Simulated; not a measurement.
# ErBe3Pd: one candidate of a structure search, part 2 of 2

Where does this trial cell of ErBe3Pd go when cell and atoms are let free?

DFT PBE, scalar-relativistic, plane waves, PAW; 4f electrons in the core of a trivalent norm-conserving potential. The steps go on from the part before.

## 4. Spin check on a coarse mesh

input.yaml

```yaml
crystal:
  lattice:
    - [4.7500368528, 0.0, 0.0]
    - [0.0, 4.7500368528, 0.0]
    - [0.0, 0.0, 4.7500368528]
  atoms:
    - { symbol: Er, position: [0.5, 0.5, 0.5] }
    - { symbol: Be, position: [0.5, 0.5, 0.0] }
    - { symbol: Be, position: [0.0, 0.5, 0.5] }
    - { symbol: Be, position: [0.5, 0.0, 0.5] }
    - { symbol: Pd, position: [0.0, 0.0, 0.0], spin: 1.0 }
basis:
  ecutwfc: 770
kpoints:
  mp_grid: { grid: [4, 4, 4] }
hamiltonian:
  xc: pbe
  pseudopotentials:
    kind: paw
    paw: { Er: "pseudopotentials/pbe/nc/lanthanide_3plus/Er.nc.paw" }
scf:
  occupations: { method: gaussian, width: 0.1 }
  lower_state_search: "off"
output:
  forces: true
  stress: true
  eigenvalues: true
  populations: true
magnetization:
  spin_polarized: true
```

Launch:

```
> dft run input.yaml --threads 1 --pin off --max-ram 2560MiB --backend cpu --events-out ev --progress --plain --runs-dir out
```

Standard output, cut to the lines that bear on the results:

```text
[...]
SCF converged after 18 iterations
Magnetization: -0.0000 μB (17.5000 up, 17.5000 down)
Absolute magnetization: 0.0000 μB (∫|ρ↑−ρ↓|, with the PAW one-centre terms)
Spin contamination: 0.0000 ħ² per cell (⟨S²⟩ above its minimum at these occupations)
[...]
        0.000000       0.194828       0.000000
        0.000000       0.000000       0.194828
  P = ⅓ Tr σ = 0.1948 GPa (1.948 kbar)
--- Band table (eV; the first three rows and the last of 20) ---
[... band rows left out ...]
[...]
--- Löwdin populations: 5 sites ---
  site symbol       q [e]    m [muB]
     0     Er     13.2641    -0.0000
     1     Be      1.0709    -0.0000
     2     Be      1.0709    -0.0000
     3     Be      1.0709    -0.0000
     4     Pd     17.4611     0.0000
  spilling = 0.030344 (of n_electrons = 35.000000)
```

Wall time 28 s (1 thread of Intel Xeon at 2.50GHz (Skylake/Cascade Lake), shared host); peak memory 0.52 GiB.

Site by site:

```csv
atom,Löwdin electrons
Er1,13.26
Be2,1.07
Be3,1.07
Be4,1.07
Pd5,17.46
```

The Löwdin counts miss 1.06 of the 35 electrons, which the atomic orbitals do not span, so they are no charges.

The same cell is solved with trial moments on Pd. The largest site moment that stays is 0.00 μB and the cell's total 0.00 μB. The workflow keeps spin only above 0.25 μB on a site, so the next run goes without spin.

## 5. Final relaxation

The end of the coarse run is made exact in the group found at a tolerance of 0.06 Å and reduced to its primitive cell.

input.yaml

```yaml
crystal:
  lattice:
    - [4.7500368528, 0.0, 0.0]
    - [0.0, 4.7500368528, 0.0]
    - [0.0, 0.0, 4.7500368528]
  atoms:
    - { symbol: Er, position: [0.5, 0.5, 0.5] }
    - { symbol: Be, position: [0.5, 0.5, 0.0] }
    - { symbol: Be, position: [0.0, 0.5, 0.5] }
    - { symbol: Be, position: [0.5, 0.0, 0.5] }
    - { symbol: Pd, position: [0.0, 0.0, 0.0] }
basis:
  ecutwfc: 770
kpoints:
  mp_grid: { grid: [8, 8, 8] }
hamiltonian:
  xc: pbe
  pseudopotentials:
    kind: paw
    paw: { Er: "pseudopotentials/pbe/nc/lanthanide_3plus/Er.nc.paw" }
scf:
  occupations: { method: gaussian, width: 0.1 }
output:
  forces: true
  stress: true
  eigenvalues: true
  write_density: true
  write_potential: true
  elf: true
  volumetric_format: npy
relax:
  adjacent_minimum: "off"
  f_tol: 0.01
  max_steps: 80
  cell: { stress_tol: 0.05 }
```

Launch:

```
> dft run input.yaml --threads 1 --pin off --max-ram 2560MiB --backend cpu --events-out ev --progress --plain --runs-dir out
```

Standard output:

```text
Warning: RAYON_NUM_THREADS=1 ignored (pool sized by the plan → 1); use --threads N
Er: read from a norm-conserving record beside PAW files; such a site has no one-centre terms, and under a hybrid no exact exchange with its core (scaled_semilocal), whatever hamiltonian.pseudopotentials.frozen_core_exchange says
[... 10 set-up lines as earlier in the session ...]
Crystal: 5 atoms, lattice volume = 107.174 Å³
Basis set: ecut = 770 eV, 5185 PW (Γ), exchange–correlation on 90×90×90 points (8 copies of the dense FFT grid, shifted against one another)
Bands: 23, of which v1, the nominal top of the filled ones, is band 18 counted from 1 (17 counted from 0)
[... 1 set-up line as earlier in the session ...]
Space group: Pm-3m (ITA 221), of the structure as read, at distance tolerance 4.8e-5 Å
k-points: 35 of 512
[... 9 set-up lines as earlier in the session ...]
SCF iter   1: F=—  HF=-8516.163694 eV  |F-HF|=—  |Δ(HF+E_count)|=         —  Δρ=4.47e-1  dr2=5.88e2  ethr=3.10e-3  ⟨swp⟩=5.7  Hψ=3748  notcnv=0
preconditioner: auto → Kerker (q_TF=auto, 2.264 Å⁻¹)  [metal: Δε(μ)=0.025 eV  Ē_g=5.490 eV  σ=0.100 eV  W_gap=0.14  n_scr=18 (ndim 8)  ℏωp=15.6 eV  f_vac=0.000  D(μ)=2.19/eV (n_scr^D=18)]
SCF iter   2: F=—  HF=-8499.117933 eV  |F-HF|=—  |Δ(HF+E_count)|=    1.70e1  Δρ=2.80e-1  dr2=1.04e2  ethr=3.10e-3  ⟨swp⟩=5.7  Hψ=3769  notcnv=0  defer=23
preconditioner: auto → Resta (q_TF=auto, 2.264 Å⁻¹)  ε∞=3.7  [insulator: Δε(μ)=0.099 eV  Ē_g=9.448 eV  σ=0.100 eV  W_gap=0.51  n_scr=18 (ndim 8)  ℏωp=15.6 eV  f_vac=0.000  D(μ)=1.72/eV (n_scr^D=6)  ε∞_Penn≈3.7]
SCF iter   3: F=—  HF=-8477.786936 eV  |F-HF|=—  |Δ(HF+E_count)|=    2.13e1  Δρ=1.40e-1  dr2=3.59e1  ethr=3.10e-3  ⟨swp⟩=4.2  Hψ=2460  notcnv=0  defer=24
SCF iter   4: F=—  HF=-8470.380398 eV  |F-HF|=—  |Δ(HF+E_count)|=    7.41e0  Δρ=4.09e-2  dr2=5.18e0  ethr=3.10e-3  ⟨swp⟩=3.6  Hψ=2299  notcnv=0  defer=19
SCF iter   5: F=—  HF=-8469.733347 eV  |F-HF|=—  |Δ(HF+E_count)|=   6.47e-1  Δρ=2.31e-2  dr2=1.47e0  ethr=3.10e-3  ⟨swp⟩=2.8  Hψ=1238  notcnv=0  defer=14
SCF iter   6: F=—  HF=-8469.627879 eV  |F-HF|=—  |Δ(HF+E_count)|=   1.05e-1  Δρ=2.18e-2  dr2=9.88e-1  ethr=3.10e-3  ⟨swp⟩=2.7  Hψ=1436  notcnv=0  defer=16
SCF iter   7: F=—  HF=-8469.552698 eV  |F-HF|=—  |Δ(HF+E_count)|=   7.52e-2  Δρ=2.10e-3  dr2=4.65e-3  ethr=2.82e-3  ⟨swp⟩=1.2  Hψ=979  notcnv=0  defer=14
SCF iter   8: F=—  HF=-8469.555546 eV  |F-HF|=—  |Δ(HF+E_count)|=   2.85e-3  Δρ=4.08e-3  dr2=3.69e-2  ethr=1.33e-5  ⟨swp⟩=2.2  Hψ=1270  notcnv=0  defer=15
SCF iter   9: F=—  HF=-8469.553682 eV  |F-HF|=—  |Δ(HF+E_count)|=   1.86e-3  Δρ=2.88e-3  dr2=2.01e-2  ethr=1.33e-5  ⟨swp⟩=1.0  Hψ=791  notcnv=0  defer=15
SCF iter  10: F=—  HF=-8469.551991 eV  |F-HF|=—  |Δ(HF+E_count)|=   1.69e-3  Δρ=1.28e-3  dr2=3.91e-3  ethr=1.33e-5  ⟨swp⟩=1.2  Hψ=807  notcnv=0  defer=15
SCF iter  11: F=—  HF=-8469.551613 eV  |F-HF|=—  |Δ(HF+E_count)|=   3.79e-4  Δρ=1.19e-4  dr2=3.43e-5  ethr=1.12e-5  ⟨swp⟩=1.1  Hψ=792  notcnv=0  defer=15
SCF iter  12: F=—  HF=-8469.551551 eV  |F-HF|=—  |Δ(HF+E_count)|=   6.20e-5  Δρ=1.69e-5  dr2=7.40e-7  ethr=9.80e-8  ⟨swp⟩=2.0  Hψ=1022  notcnv=0  defer=15
SCF iter  13: F=-8469.551551 eV  HF=-8469.551551 eV  |F-HF|=1.48e-9  |Δ(HF+E_count)|=   1.74e-8  Δρ=1.99e-6  dr2=6.19e-9  ethr=2.86e-10  ⟨swp⟩=11.1  Hψ=6361  notcnv=0
SCF 1 converged in 13 iterations: F = -8469.551551 eV  dr2 = 6.19e-9
relax step   1: F+E_penalty+E_count = -8469.55155073 eV  Δ(F+E_penalty+E_count) = +0.000e0 eV  max|allowed force component| = 4.482e-29 eV/Å  Δτ_max = 0.0000 Å  P = +0.365 GPa  Ω = 107.174 Å³  (13 SCF iters, dr2 threshold 1.00e-7 eV, accepted)
Crystal: 5 atoms, lattice volume = 108.147 Å³
Basis set: ecut = 770 eV, 5257 PW (Γ), exchange–correlation on 90×90×90 points (8 copies of the dense FFT grid, shifted against one another)
[... 2 set-up lines as earlier in the session ...]
iter 1 solved again at ethr=9.22e-5 eV; its pass at ethr=3.10e-3 eV (dr2=3.23e-2 eV) is discarded
SCF iter   1: F=—  HF=-8469.556717 eV  |F-HF|=—  |Δ(HF+E_count)|=         —  Δρ=3.52e-3  dr2=3.43e-2  ethr=9.22e-5  ⟨swp⟩=1.0  Hψ=3550  notcnv=0
preconditioner: auto → Kerker (q_TF=auto, 2.261 Å⁻¹)  [metal: Δε(μ)=0.024 eV  Ē_g=3.398 eV  σ=0.100 eV  W_gap=0.14  n_scr=18 (ndim 8)  ℏωp=15.6 eV  f_vac=0.000  D(μ)=3.58/eV (n_scr^D=26)]
SCF iter   2: F=—  HF=-8469.553838 eV  |F-HF|=—  |Δ(HF+E_count)|=   2.88e-3  Δρ=1.18e-3  dr2=5.14e-3  ethr=9.22e-5  ⟨swp⟩=1.0  Hψ=805  notcnv=0
SCF iter   3: F=—  HF=-8469.553267 eV  |F-HF|=—  |Δ(HF+E_count)|=   5.70e-4  Δρ=2.64e-4  dr2=1.24e-4  ethr=1.47e-5  ⟨swp⟩=1.0  Hψ=805  notcnv=0
SCF iter   4: F=—  HF=-8469.553187 eV  |F-HF|=—  |Δ(HF+E_count)|=   7.99e-5  Δρ=5.60e-5  dr2=5.30e-6  ethr=3.55e-7  ⟨swp⟩=2.5  Hψ=1332  notcnv=0
iter 5 did not close the SCF: its close was put off for the readings that it lacked (scf_convergence_deferred on its scf_iter line)
SCF iter   5: F=-8469.553187 eV  HF=-8469.553187 eV  |F-HF|=2.87e-8  |Δ(HF+E_count)|=   6.12e-7  Δρ=1.45e-5  dr2=1.68e-7  ethr=1.51e-8  ⟨swp⟩=2.2  Hψ=1218  notcnv=0
SCF iter   6: F=-8469.553187 eV  HF=-8469.553187 eV  |F-HF|=8.75e-9  |Δ(HF+E_count)|=   1.83e-8  Δρ=4.60e-6  dr2=1.57e-8  ethr=4.81e-10  ⟨swp⟩=7.0  Hψ=5528  notcnv=0
SCF 2 converged in 6 iterations: F = -8469.553187 eV  dr2 = 1.57e-8
relax step   2: F+E_penalty+E_count = -8469.55318683 eV  Δ(F+E_penalty+E_count) = -1.636e-3 eV  max|allowed force component| = 3.101e-30 eV/Å  Δτ_max = 0.0000 Å  P = +0.181 GPa  Ω = 108.147 Å³  energy of the carried Pulay correction = -1.776e-5 eV  (6 SCF iters, dr2 threshold 3.34e-7 eV, accepted)
Crystal: 5 atoms, lattice volume = 109.119 Å³
iter 1 solved again at ethr=9.02e-5 eV; its pass at ethr=3.10e-3 eV (dr2=3.16e-2 eV) is discarded
SCF iter   1: F=—  HF=-8469.557170 eV  |F-HF|=—  |Δ(HF+E_count)|=         —  Δρ=3.46e-3  dr2=3.35e-2  ethr=9.02e-5  ⟨swp⟩=1.0  Hψ=3549  notcnv=0
preconditioner: auto → Kerker (q_TF=auto, 2.257 Å⁻¹)  [metal: Δε(μ)=0.029 eV  Ē_g=3.371 eV  σ=0.100 eV  W_gap=0.16  n_scr=18 (ndim 8)  ℏωp=15.5 eV  f_vac=0.000  D(μ)=3.48/eV (n_scr^D=26)]
SCF iter   2: F=—  HF=-8469.554360 eV  |F-HF|=—  |Δ(HF+E_count)|=   2.81e-3  Δρ=1.16e-3  dr2=5.03e-3  ethr=9.02e-5  ⟨swp⟩=1.0  Hψ=805  notcnv=0
SCF iter   3: F=—  HF=-8469.553806 eV  |F-HF|=—  |Δ(HF+E_count)|=   5.54e-4  Δρ=2.58e-4  dr2=1.21e-4  ethr=1.44e-5  ⟨swp⟩=1.0  Hψ=805  notcnv=0
SCF iter   4: F=—  HF=-8469.553789 eV  |F-HF|=—  |Δ(HF+E_count)|=   1.69e-5  Δρ=5.54e-5  dr2=5.22e-6  ethr=3.46e-7  ⟨swp⟩=2.4  Hψ=1330  notcnv=0
SCF iter   5: F=—  HF=-8469.553726 eV  |F-HF|=—  |Δ(HF+E_count)|=   6.29e-5  Δρ=1.44e-5  dr2=1.70e-7  ethr=1.49e-8  ⟨swp⟩=2.1  Hψ=1202  notcnv=0
SCF iter   6: F=-8469.553726 eV  HF=-8469.553726 eV  |F-HF|=8.73e-9  |Δ(HF+E_count)|=   1.89e-8  Δρ=4.66e-6  dr2=1.63e-8  ethr=2.34e-10  ⟨swp⟩=10.0  Hψ=5633  notcnv=0
SCF 3 converged in 6 iterations: F = -8469.553726 eV  dr2 = 1.63e-8
relax step   3: F+E_penalty+E_count = -8469.55372627 eV  Δ(F+E_penalty+E_count) = -5.394e-4 eV  max|allowed force component| = 1.257e-29 eV/Å  Δτ_max = 0.0000 Å  P = +0.004 GPa  Ω = 109.119 Å³  energy of the carried Pulay correction = -3.537e-5 eV  (6 SCF iters, dr2 threshold 8.20e-8 eV, accepted)
Initial wavefunctions: pseudopotential atomic-orbital guess (no wavefunctions were taken with the density)
iter 1 solved again at ethr=2.12e-6 eV; its pass at ethr=3.10e-3 eV (dr2=7.44e-4 eV) is discarded
SCF iter   1: F=—  HF=-8469.553829 eV  |F-HF|=—  |Δ(HF+E_count)|=         —  Δρ=1.00e-5  dr2=4.23e-8  ethr=2.12e-6  ⟨swp⟩=2.6  Hψ=5658  notcnv=0
eigensolver tolerance schedule: the retry pair's looser diagonalisation over-reported the residual by 17561.21 of it (diagonalisation noise at an unbounded share of the residual, at the tolerance the schedule requests for it); recorded, not acted on — ethr = c·dr2/N_el stays at c = 1.0e-1
preconditioner: auto → Kerker (q_TF=auto, 2.257 Å⁻¹)  [metal: Δε(μ)=0.031 eV  Ē_g=3.336 eV  σ=0.100 eV  W_gap=0.17  n_scr=18 (ndim 8)  ℏωp=15.5 eV  f_vac=0.000  D(μ)=3.55/eV (n_scr^D=26)]
SCF iter   2: F=—  HF=-8469.553770 eV  |F-HF|=—  |Δ(HF+E_count)|=   5.98e-5  Δρ=5.03e-6  dr2=9.21e-9  ethr=1.21e-10  ⟨swp⟩=3.4  Hψ=2029  notcnv=0
SCF iter   3: F=—  HF=-8469.553770 eV  |F-HF|=—  |Δ(HF+E_count)|=   1.16e-8  Δρ=2.48e-6  dr2=2.83e-9  ethr=2.63e-11  ⟨swp⟩=1.0  Hψ=805  notcnv=0
SCF iter   4: F=—  HF=-8469.553770 eV  |F-HF|=—  |Δ(HF+E_count)|=   4.17e-9  Δρ=3.94e-7  dr2=1.86e-10  ethr=8.07e-12  ⟨swp⟩=2.0  Hψ=1145  notcnv=0
iter 5 did not close the SCF: its close was put off for the readings that it lacked (scf_convergence_deferred on its scf_iter line)
SCF iter   5: F=-8469.553770 eV  HF=-8469.553770 eV  |F-HF|=3.27e-11  |Δ(HF+E_count)|=  5.82e-11  Δρ=1.49e-7  dr2=4.05e-11  ethr=1.00e-12  ⟨swp⟩=1.0  Hψ=821  notcnv=0
SCF iter   6: F=-8469.553770 eV  HF=-8469.553770 eV  |F-HF|=1.82e-12  |Δ(HF+E_count)|=    0.00e0  Δρ=4.26e-8  dr2=2.59e-12  ethr=1.00e-12  ⟨swp⟩=5.0  Hψ=3803  notcnv=0
SCF 4 converged in 6 iterations: F = -8469.553770 eV  dr2 = 2.59e-12
relax step   4: F+E_penalty+E_count = -8469.55376952 eV  Δ(F+E_penalty+E_count) = -4.326e-5 eV  max|allowed force component| = 1.331e-29 eV/Å  Δτ_max = 0.0000 Å  P = +0.005 GPa  Ω = 109.119 Å³  stress off target by 4.90e-3 GPa  SCF on the basis re-selected at this cell (its energy is not comparable with the rows above)  (6 SCF iters)
basis re-selected at this cell: Δ(F+E_penalty+E_count) = -4.326e-5 eV, ΔP = +0.001 GPa vs the last step (what re-selecting the basis moved, of the pressure what is left beyond the Pulay correction that the steps carried, after the strain that the cell walked since its last selection, with what the two solves' SCF thresholds leave and, on support functions, any second-order correction that the steps lacked; it is no measure of the basis error at this ecutwfc). This SCF's stress stands 4.90e-3 GPa from its target on what of the cell is left free (relax.cell.stress_tol is 5.00e-2 GPa) and its largest allowed force component is 1.33e-29 eV/Å (relax.f_tol is 1.00e-2 eV/Å): within both
SCF converged after 6 iterations
Free energy (F): -8469.553770 eV
Harris-Foulkes:  -8469.553770 eV  (|F-HF|=1.82e-12)
Internal energy: -8469.536001 eV  (E = F + TS)
E sigma→0 (E₀):  -8469.544885 eV
Entropy (-TS):   -0.017769 eV (-3.554 meV/atom)
Fermi energy:    5.430883 eV
--- Per-component energies (eV) ---
  E_band       = -542.860097
  E_kinetic    = 866.350909
  E_local      = -4051.725333  (includes V_loc(G=0)·N_el)
  E_nonlocal   = 232.555582
  E_hartree    = 1606.955104
  E_xc         = -531.168098
  E_vxc        = -467.859121  (∫ρ·V_xc dr)
  E_paw        = -3930.681774  (= ΣΔE_a)
  E_vpaw       = -336.092312  (= ΣTr[D̂ρ^β])
  E_aug_tail   = 0.000013  (compensation charges beyond the density's cutoff)
  E_ewald      = -2661.822403
  E_smearing   = -0.017769  (= −TS)
  E_closure    = 0.000000  (closes the sum)
  Σ components = -8469.553770   (vs F -8469.553770, Δ=0.00e0)
--- Forces (eV/Å), atoms counted from 1 ---
  atom   1  Er     0.00000000     0.00000000    -0.00000000
  atom   2  Be     0.00000000    -0.00000000    -0.00000000
  atom   3  Be     0.00000000     0.00000000     0.00000000
  atom   4  Be     0.00000000     0.00000000    -0.00000000
  atom   5  Pd     0.00000000     0.00000000     0.00000000
  max |Σ_I F_I| component: 1.76e-29 eV/Å
--- Stress (GPa, compression-positive) ---
        0.004899      -0.000000       0.000000
       -0.000000       0.004899       0.000000
        0.000000       0.000000       0.004899
  P = ⅓ Tr σ = 0.0049 GPa (0.049 kbar)
--- Band table (eV; the first three rows and the last of 35) ---
  k-point 0: bands = ["-77.7137", "-44.2439", "-43.4594", "-43.4594", "-43.4594", "-18.3527", "-18.3527", "-18.3527", "-0.0681", "3.2155", "3.2155", "4.1561", "4.1561", "4.1561", "4.7945", "4.7945", "6.0297", "6.0297", "6.0297", "8.3100", "8.3100", "8.3100", "8.3961"]
  k-point 1: bands = ["-77.7137", "-44.2440", "-43.4594", "-43.4594", "-43.4594", "-18.3525", "-18.3525", "-18.3520", "0.0363", "3.1932", "3.2684", "4.1201", "4.1201", "4.1618", "4.7291", "4.7390", "5.6932", "6.0256", "6.0256", "8.0262", "8.0262", "8.3051", "8.8283"]
  k-point 2: bands = ["-77.7137", "-44.2441", "-43.4594", "-43.4594", "-43.4594", "-18.3519", "-18.3519", "-18.3503", "0.3387", "3.0148", "3.4222", "4.0399", "4.0399", "4.1757", "4.5330", "4.5436", "5.3367", "5.9701", "5.9701", "7.7618", "7.7618", "8.2931", "9.0667"]
  k-point 34: bands = ["-77.7137", "-44.2448", "-43.4595", "-43.4595", "-43.4595", "-18.3440", "-18.3440", "-18.3440", "3.3634", "3.3634", "3.3634", "3.7860", "3.8847", "3.8847", "3.8847", "4.3537", "4.3537", "5.5609", "5.5609", "5.7567", "5.7567", "5.7567", "6.5496"]
--- Relaxed structure (3 steps of the walk, 3 accepted, 1 SCFs on fresh bases) ---
  F+E_penalty+E_count = -8469.55376952 eV   max|allowed force component| = 1.331e-29 eV/Å   (the final SCF, on the basis selected at the relaxed cell)
  cell:  # Å, volume = 109.1193 Å³
    - [4.778598886021835, 7.061116199099427e-34, 3.851859888774472e-34]
    - [-1.9265568747076743e-34, 4.778598886021835, 0.0]
    - [3.851859888774472e-34, 0.0, 4.778598886021835]
  atoms:
    - { symbol: Er, position: [0.5000000000000001, 0.5000000000000001, 0.5000000000000001] }
    - { symbol: Be, position: [0.5000000000000001, 0.5000000000000001, -1.583811680551619e-38] }
    - { symbol: Be, position: [-4.012322917144901e-37, 0.5000000000000001, 0.5000000000000001] }
    - { symbol: Be, position: [0.5000000000000001, 4.751435022113739e-38, 0.5000000000000001] }
    - { symbol: Pd, position: [2.111748952022728e-38, -7.971852119456224e-37, -1.583811680552086e-38] }
```

Run time: 1.7 min. Hardware: 1 thread of Intel Xeon at 2.50GHz (Skylake/Cascade Lake), shared host; peak memory 0.55 GiB.

Relaxation path:

| step | E - E(step 1) (eV/cell) | largest force component (eV/Å) | pressure (GPa) | volume (Å³) |
| --- | --- | --- | --- | --- |
| 1 | 0.0000 | 0.0000 | 0.37 | 107.17 |
| 2 | -0.0016 | 0.0000 | 0.18 | 108.15 |
| 3 | -0.0022 | 0.0000 | 0.00 | 109.12 |
| 4 | -0.0022 | 0.0000 | 0.00 | 109.12 |

Step 1 is the start. Step 4 repeats the geometry before it on a plane-wave basis chosen anew for that cell, so its energy need not be comparable with the rows above.

|  | before | after | change |
| --- | --- | --- | --- |
| a (Å) | 4.750 | 4.779 | +0.6 % |
| b (Å) | 4.750 | 4.779 | +0.6 % |
| c (Å) | 4.750 | 4.779 | +0.6 % |
| volume (Å³/atom) | 21.43 | 21.82 | +1.8 % |
| shortest distance (Å) | 2.375 | 2.389 | +0.6 % |
| space group (0.01 Å) | Pm-3m | Pm-3m | same |

Forces and stress were held to the start's 48 operations: a distortion of lower symmetry was not tested.

Density in a lattice plane of the grid's cell (edges 4.78 and 4.78 Å, at 0.500 of the third edge), which holds Er and Be.

Values in e/Å³, 12 rows by 12 columns:
```
0.04 0.04 0.06 0.09 0.16 0.20 0.19 0.20 0.16 0.09 0.06 0.04
0.05 0.06 0.06 0.09 0.16 0.25 0.31 0.25 0.16 0.09 0.06 0.06
0.09 0.09 0.09 0.10 0.16 0.31 0.42 0.31 0.16 0.10 0.09 0.09
0.16 0.16 0.16 0.16 0.32 1.02 1.67 1.02 0.32 0.16 0.16 0.16
0.12 0.20 0.25 0.31 1.02 3.11 3.11 3.11 1.02 0.31 0.25 0.20
0.04 0.19 0.31 0.42 1.67 3.11 1.07 3.11 1.67 0.42 0.31 0.19
0.12 0.20 0.25 0.31 1.02 3.11 3.11 3.11 1.02 0.31 0.25 0.20
0.16 0.16 0.16 0.16 0.32 1.02 1.67 1.02 0.32 0.16 0.16 0.16
0.09 0.09 0.09 0.10 0.16 0.31 0.42 0.31 0.16 0.10 0.09 0.09
0.05 0.06 0.06 0.09 0.16 0.25 0.31 0.25 0.16 0.09 0.06 0.06
0.04 0.04 0.06 0.09 0.16 0.20 0.19 0.20 0.16 0.09 0.06 0.04
0.03 0.04 0.05 0.09 0.16 0.12 0.04 0.12 0.16 0.09 0.05 0.04
```
Columns run along the first of these edges and rows up along the second, over one cell in 12 and 12 even steps from the bottom left corner. Atoms in the plane (fractional): Er at (0.50, 0.50), Be at (0.50, 1.00), Be at (1.00, 0.50).

ELF in the same plane.

Ten even steps from '0' (0.00) to '9' (0.88):
```
111234677410001477643211
111234577754445777543211
222233567888888876533222
444333345667776654333344
666543222234543222234566
677764211246764211246777
457875213589998531257875
125886336898889863368852
002787458984248985478720
001797569971017996579710
002787458984248985478720
125886336898889863368852
457875213589998531257875
677764211246764211246777
666543222234543222234566
444333345667776654333344
222233567888888876533222
111234577754445777543211
111234677410001477643211
111134676200000267643111
```
Columns run along the first of these edges and rows up along the second, over one cell in 24 and 20 even steps from the bottom left corner. Atoms in the plane (fractional): Er at (0.50, 0.50), Be at (0.50, 1.00), Be at (1.00, 0.50).

Both are smooth fields of the valence electrons: close to the nuclei they are not physical.

Outside the cores ELF peaks at 0.80 on the Be–Er line, 0.8 Å from Be.

## 6. Outcome

This closing draws on all 2 parts. Changes of volume or cell count from the first structure of part 1.

| quantity | value |
| --- | --- |
| symmetry at the end (tolerance 0.05 Å) | space group Pm-3m (No. 221) |
| conventional cell | a = 4.779 Å, b = 4.779 Å, c = 4.779 Å, α = 90.00°, β = 90.00°, γ = 90.00° |
| volume | 21.82 Å³/atom |
| energy over the elements | +2.00 eV/atom |
| gap on the mesh | none (metal) |

**Reading.** The space group Pm-3m (No. 221) is kept, and the volume per atom grows by 83.9 % from the first guess. The formation energy is positive, so the separate elements lie lower. No finished test with a distortion of lower symmetry is shown, so the end may be a saddle point. The runs treat Er without spin-orbit coupling. The lanthanide's 4f electrons sit in the core of its potential, so it is trivalent by construction and shows no f bands or moments. Other magnetic orders were not searched.

